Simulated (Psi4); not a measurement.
# A workflow on CH2FNSi (SMILES FC1=N[SiH2]1), part 2 of 2

Psi4 1.11.

### 5 The doublet anion: a single-point energy at UMP2/def2-SVPD (density fitting, density fitting for correlation) (run 4)

The input, job.in:

```
memory 1600 mb

molecule {
  -1 2
  F      1.438306    -1.617366     0.859545
  C      0.510409    -0.820828     0.333299
  N     -0.638652    -1.135672    -0.127292
  Si    -0.286102     0.674719    -0.237622
  H     -0.001683     1.254109    -1.560099
  H     -0.990283     1.583214     0.681235
  units angstrom
  symmetry c1
}

set {
  basis           def2-SVPD
  reference       uhf
  num_frozen_docc 8
}

e, wfn = energy('mp2', return_wfn=True)
```

On the command line:

```sh
$ psi4 job.in job.out -n 1
```

job.out:

```text
[...]
  Running in c1 symmetry.
[...]
  Nuclear repulsion =  145.160298764124519
[...]
  Multiplicity = 2
[...]
  Nalpha       = 20
  Nbeta        = 19
[...]
    Number of basis functions: 103
[...]
   @DF-UHF iter   1:  -481.28619468053148   -3.87634e-01   5.37427e-03 DIIS/ADIIS
[...]
   @DF-UHF iter  21:  -481.46669255731592   -3.69482e-12   6.52996e-09 DIIS
[...]
   @S^2 Observed:                8.154915968E-01
[...]
  @DF-UHF Final Energy:  -481.46669255731592
   => Energetics <=
    Nuclear Repulsion Energy =            145.1602987641245193
    One-Electron Energy =                -963.4389087645370182
    Two-Electron Energy =                 336.8119174430966041
    Total Energy =                       -481.4666925573159233
  UHF NO Occupations:
  HONO-2 :   18  A 1.9925815
  HONO-1 :   19  A 1.9780818
[...]
 Multipole Moments:
 ------------------------------------------------------------------------------------
     Multipole            Electronic (a.u.)      Nuclear  (a.u.)        Total (a.u.)
 ------------------------------------------------------------------------------------
 L = 1.  Multiply by 2.5417464519 to convert [e a0] to [Debye]
 Dipole X            :          2.8259599           -2.4876432            0.3383166
 Dipole Y            :         -3.6203638            4.6440112            1.0236474
 Dipole Z            :          1.7780564           -1.7791594           -0.0011030
 Magnitude           :                                                    1.0781064
[...]
```

Wall time 3.6 s (1 thread of Intel Xeon Platinum 8375C at 2.90GHz (Ice Lake), shared host); peak memory 0.22 GiB.

### 6 The doublet anion: a structure relaxation at UMP2/def2-SVPD (density fitting, density fitting for correlation) (run 5)

The input, calc.in:

```
memory 1.6 GB

molecule mol {
  -1 2
  F      2.71800442    -3.05637878     1.62430464
  C      0.96453322    -1.55114012     0.62984383
  N     -1.20687737    -2.14610905    -0.24054702
  Si    -0.54065442     1.27503412    -0.44904050
  H     -0.00318041     2.36992254    -2.94815984
  H     -1.87136366     2.99184086     1.28734758
  units bohr
  symmetry c1
}

set basis def2-SVPD
set reference uhf
set geom_maxiter 50
set num_frozen_docc 8

E, wfn = optimize("mp2", return_wfn=True)
print_variables()
```

On the command line:

```sh
$ psi4 -i calc.in -o calc.out -n 1
```

calc.out:

```text
Psi4 1.11 release

gradient() will perform analytic gradient computation.
    For method 'MP2', SCF Algorithm Type (re)set to DISK_DF.

   => Loading Basis Set <=

    Name: DEF2-SVPD
    Role: ORBITAL
    Keyword: BASIS

         ---------------------------------------------------------
                                   SCF
                              UHF Reference
                        1 Threads,   1525 MiB Core
         ---------------------------------------------------------

  ==> Geometry <==

[... 105 lines left out ...]
   @DF-UHF iter   8:  -481.46655297010591   -1.81631e-04   3.08329e-05 DIIS
[... 21 lines left out ...]
   @DF-UHF iter  30:  -481.46669255702807   -7.95808e-13   2.15333e-10 DIIS
[... 163 lines left out ...]
  MAX_MOGRAD_CONVERGENCE        => (empty)
[... 333 lines left out ...]
   @DF-UHF iter   0:  -481.39560203545341   -4.81396e+02   7.35010e-03
[... 21 lines left out ...]
PsiException: Could not converge SCF iterations in 100 iterations.
[... 1 line left out ...]
  Failed to converge.
[... 1 line left out ...]
psi4.driver.p4util.exceptions.SCFConvergenceError: Could not converge SCF iterations in 100 iterations.
[... 1 line left out ...]
Printing out the relevant lines from the Psithon --> Python processed input file:
    core.IO.set_default_namespace("mol")
    core.set_global_option("BASIS", "def2-SVPD")
    core.set_global_option("REFERENCE", "uhf")
    core.set_global_option("GEOM_MAXITER", 50)
    core.set_global_option("NUM_FROZEN_DOCC", 8)
--> E, wfn = optimize("mp2", return_wfn=True)
    print_variables()

!-------------------------------------------------------!
!                                                       !
!  Could not converge SCF iterations in 100 iterations. !
!                                                       !
!-------------------------------------------------------!

    Psi4 run time: 0:01:00.45

[set-up sections that repeat, and orbital energies of the middle runs, are left out above]
```

It took 62 s on 1 thread of Intel Xeon Platinum 8375C at 2.90GHz (Ice Lake), shared host; peak memory 0.68 GiB.

The run stopped without converging.

### 7 The doublet anion: a structure relaxation at UMP2/def2-SVPD (density fitting, density fitting for correlation) (run 6)

calc.in: that of step 6 with these lines changed.

```diff
@@ -18,2 +18,5 @@
 set num_frozen_docc 8
+set soscf true
+set soscf_start_convergence 0.001
+set maxiter 100
```

On the command line:

```sh
$ psi4 -i calc.in -o calc.out -n 1
```

calc.out:

```text
[...]
  Running in c1 symmetry.
[...]
  Nuclear repulsion =  145.160298879917036
[...]
  Multiplicity = 2
[...]
  Nalpha       = 20
  Nbeta        = 19
[...]
    Number of basis functions: 103
[...]
   @DF-UHF iter   1:  -481.28619465281645   -3.87635e-01   5.37427e-03 ADIIS/DIIS
[...]
	Warning: cc_lambda option is changed to TRUE
	For this residual convergence, default PCG convergence is:     1.00e-07
[...]
	DF-SCS-MP2 Total Energy (a.u.)     :  -482.05287987751461
	DF-SOS-MP2 Total Energy (a.u.)     :  -482.04333539639418
[...]
	Warning: cc_lambda option is changed to TRUE
	For this residual convergence, default PCG convergence is:     1.00e-07
[...]
	Warning: cc_lambda option is changed to TRUE
	For this residual convergence, default PCG convergence is:     1.00e-07
[...]
	Warning: cc_lambda option is changed to TRUE
	For this residual convergence, default PCG convergence is:     1.00e-07
[...]
	Warning: cc_lambda option is changed to TRUE
	For this residual convergence, default PCG convergence is:     1.00e-07
[...]
   @DF-UHF iter  14:  -481.53664554157501   -7.95808e-13   4.45497e-11 SOSCF, nmicro=conv
[...]
   @S^2 Observed:                7.667329636E-01
[...]
  @DF-UHF Final Energy:  -481.53664554157501
   => Energetics <=
    Nuclear Repulsion Energy =            136.7737427329074933
    One-Electron Energy =                -946.3501693589103070
    Two-Electron Energy =                 328.0397810844277728
    Total Energy =                       -481.5366455415750124
  UHF NO Occupations:
  HONO-2 :   18  A 1.9988617
  HONO-1 :   19  A 1.9938125
[...]
	DF-SCS-MP2 Total Energy (a.u.)     :  -482.12305491940089
	DF-SOS-MP2 Total Energy (a.u.)     :  -482.11462540632624
	DF-SCS(N)-MP2 Total Energy (a.u.)  :  -481.81590211567737
[...]
	DF-MP2 Total Energy (a.u.)         :  -482.13991394555023
[...]
```

On the terminal:

```text
Optimizer: Optimization complete!
```

It took 10 min on 1 thread of Intel Xeon Platinum 8375C at 2.90GHz (Ice Lake), shared host; peak memory 0.78 GiB.

The path in brief:

```tsv
step	energy from the first frame kept (eV)	largest force (eV/Å)
0	0.0000	4.9109
2	-0.4060	0.4652
4	-0.4174	0.1779
6	-0.4036	2.1098
8	-1.0249	1.7083
10	-0.9890	4.6300
12	-1.3197	2.4248
14	-1.6655	1.5579
16	-1.7867	0.3861
18	-1.8027	0.3464
20	-1.8215	0.1964
22	-1.8310	0.2171
24	-1.8131	0.2656
26	-1.8366	0.1858
28	-1.8380	0.2785
30	-1.8388	0.2837
32	-1.6997	2.1064
34	-1.8411	0.1971
36	-1.8439	0.3019
38	-1.8395	0.4011
40	-1.8486	0.0873
42	-1.8489	0.0187
```

After the run. Bond lengths: F1–C2 1.469 Å, C2–N3 1.277 Å, N3–Si4 1.815 Å, Si4–H5 1.504 Å, Si4–H6 1.522 Å. Angles: F1–C2–N3 114.5°, C2–N3–Si4 83.1°, N3–Si4–H5 110.9°, N3–Si4–H6 105.9°, H5–Si4–H6 103.6°. A long bond or contact: C2–Si4 2.089 Å.

### 8 Summary of results

This closing draws on all 2 parts.

| quantity | value |
| --- | --- |
| run 1, MP2/def2-SVPD: total energy at the end | -482.13860 Eh |
| run 1, MP2/def2-SVPD: correlation energy (8 core orbitals frozen) | -591.1 mEh |
| doublet cation, run 2: total energy | -481.76440 Eh |
| doublet cation, run 2: HOMO energy (Hartree–Fock orbitals) (highest over α and β) | -19.15 eV |
| doublet cation, run 2: LUMO energy (Hartree–Fock orbitals) (lowest over α and β) | -7.32 eV |
| doublet cation, run 2: correlation energy (8 core orbitals frozen) | -543.7 mEh |
| doublet cation, run 2: ⟨S²⟩ of the reference determinant | 0.827 |
| doublet cation, run 3: total energy at the end | -481.79677 Eh |
| doublet cation, run 3: HOMO energy (Hartree–Fock orbitals) (highest over α and β) | -17.84 eV |
| doublet cation, run 3: LUMO energy (Hartree–Fock orbitals) (lowest over α and β) | -6.41 eV |
| doublet cation, run 3: correlation energy (8 core orbitals frozen) | -556.4 mEh |
| doublet cation, run 3: ⟨S²⟩ of the reference determinant | 0.769 |
| doublet anion, run 4: total energy | -482.07197 Eh |
| doublet anion, run 4: HOMO energy (Hartree–Fock orbitals) (highest over α and β) | 0.50 eV |
| doublet anion, run 4: LUMO energy (Hartree–Fock orbitals) (lowest over α and β) | 6.22 eV |
| doublet anion, run 4: correlation energy (8 core orbitals frozen) | -605.3 mEh |
| doublet anion, run 4: ⟨S²⟩ of the reference determinant | 0.815 |
| doublet anion, run 6: total energy at the end | -482.13991 Eh |
| doublet anion, run 6: HOMO energy (Hartree–Fock orbitals) (highest over α and β) | -3.13 eV |
| doublet anion, run 6: LUMO energy (Hartree–Fock orbitals) (lowest over α and β) | 6.21 eV |
| doublet anion, run 6: correlation energy (8 core orbitals frozen) | -603.3 mEh |
| doublet anion, run 6: ⟨S²⟩ of the reference determinant | 0.767 |
| doublet anion, run 5 | no result (not converged) |
| adiabatic electron affinity (to the doublet anion, no zero-point term) | 0.036 eV |
| adiabatic ionisation energy (to the doublet cation, no zero-point term) | 9.302 eV |

The adiabatic electron affinity (to the doublet anion, no zero-point term) is 0.04 eV (3.4 kJ/mol). The adiabatic ionisation energy (to the doublet cation, no zero-point term) is 9.30 eV (897 kJ/mol). The optimisation (run 1, MP2/def2-SVPD) took 6 steps and changed the energy by -0.037 eV. The optimisation (doublet cation, run 3) took 9 steps and changed the energy by -0.881 eV. The HOMO (doublet anion, run 4) lies at positive energy, 0.50 eV: the electron is unbound at this level or held by a compact basis; values depend on the basis. The optimisation (doublet anion, run 6) took 43 steps and changed the energy by -1.849 eV. 1 of the 6 runs did not end normally.
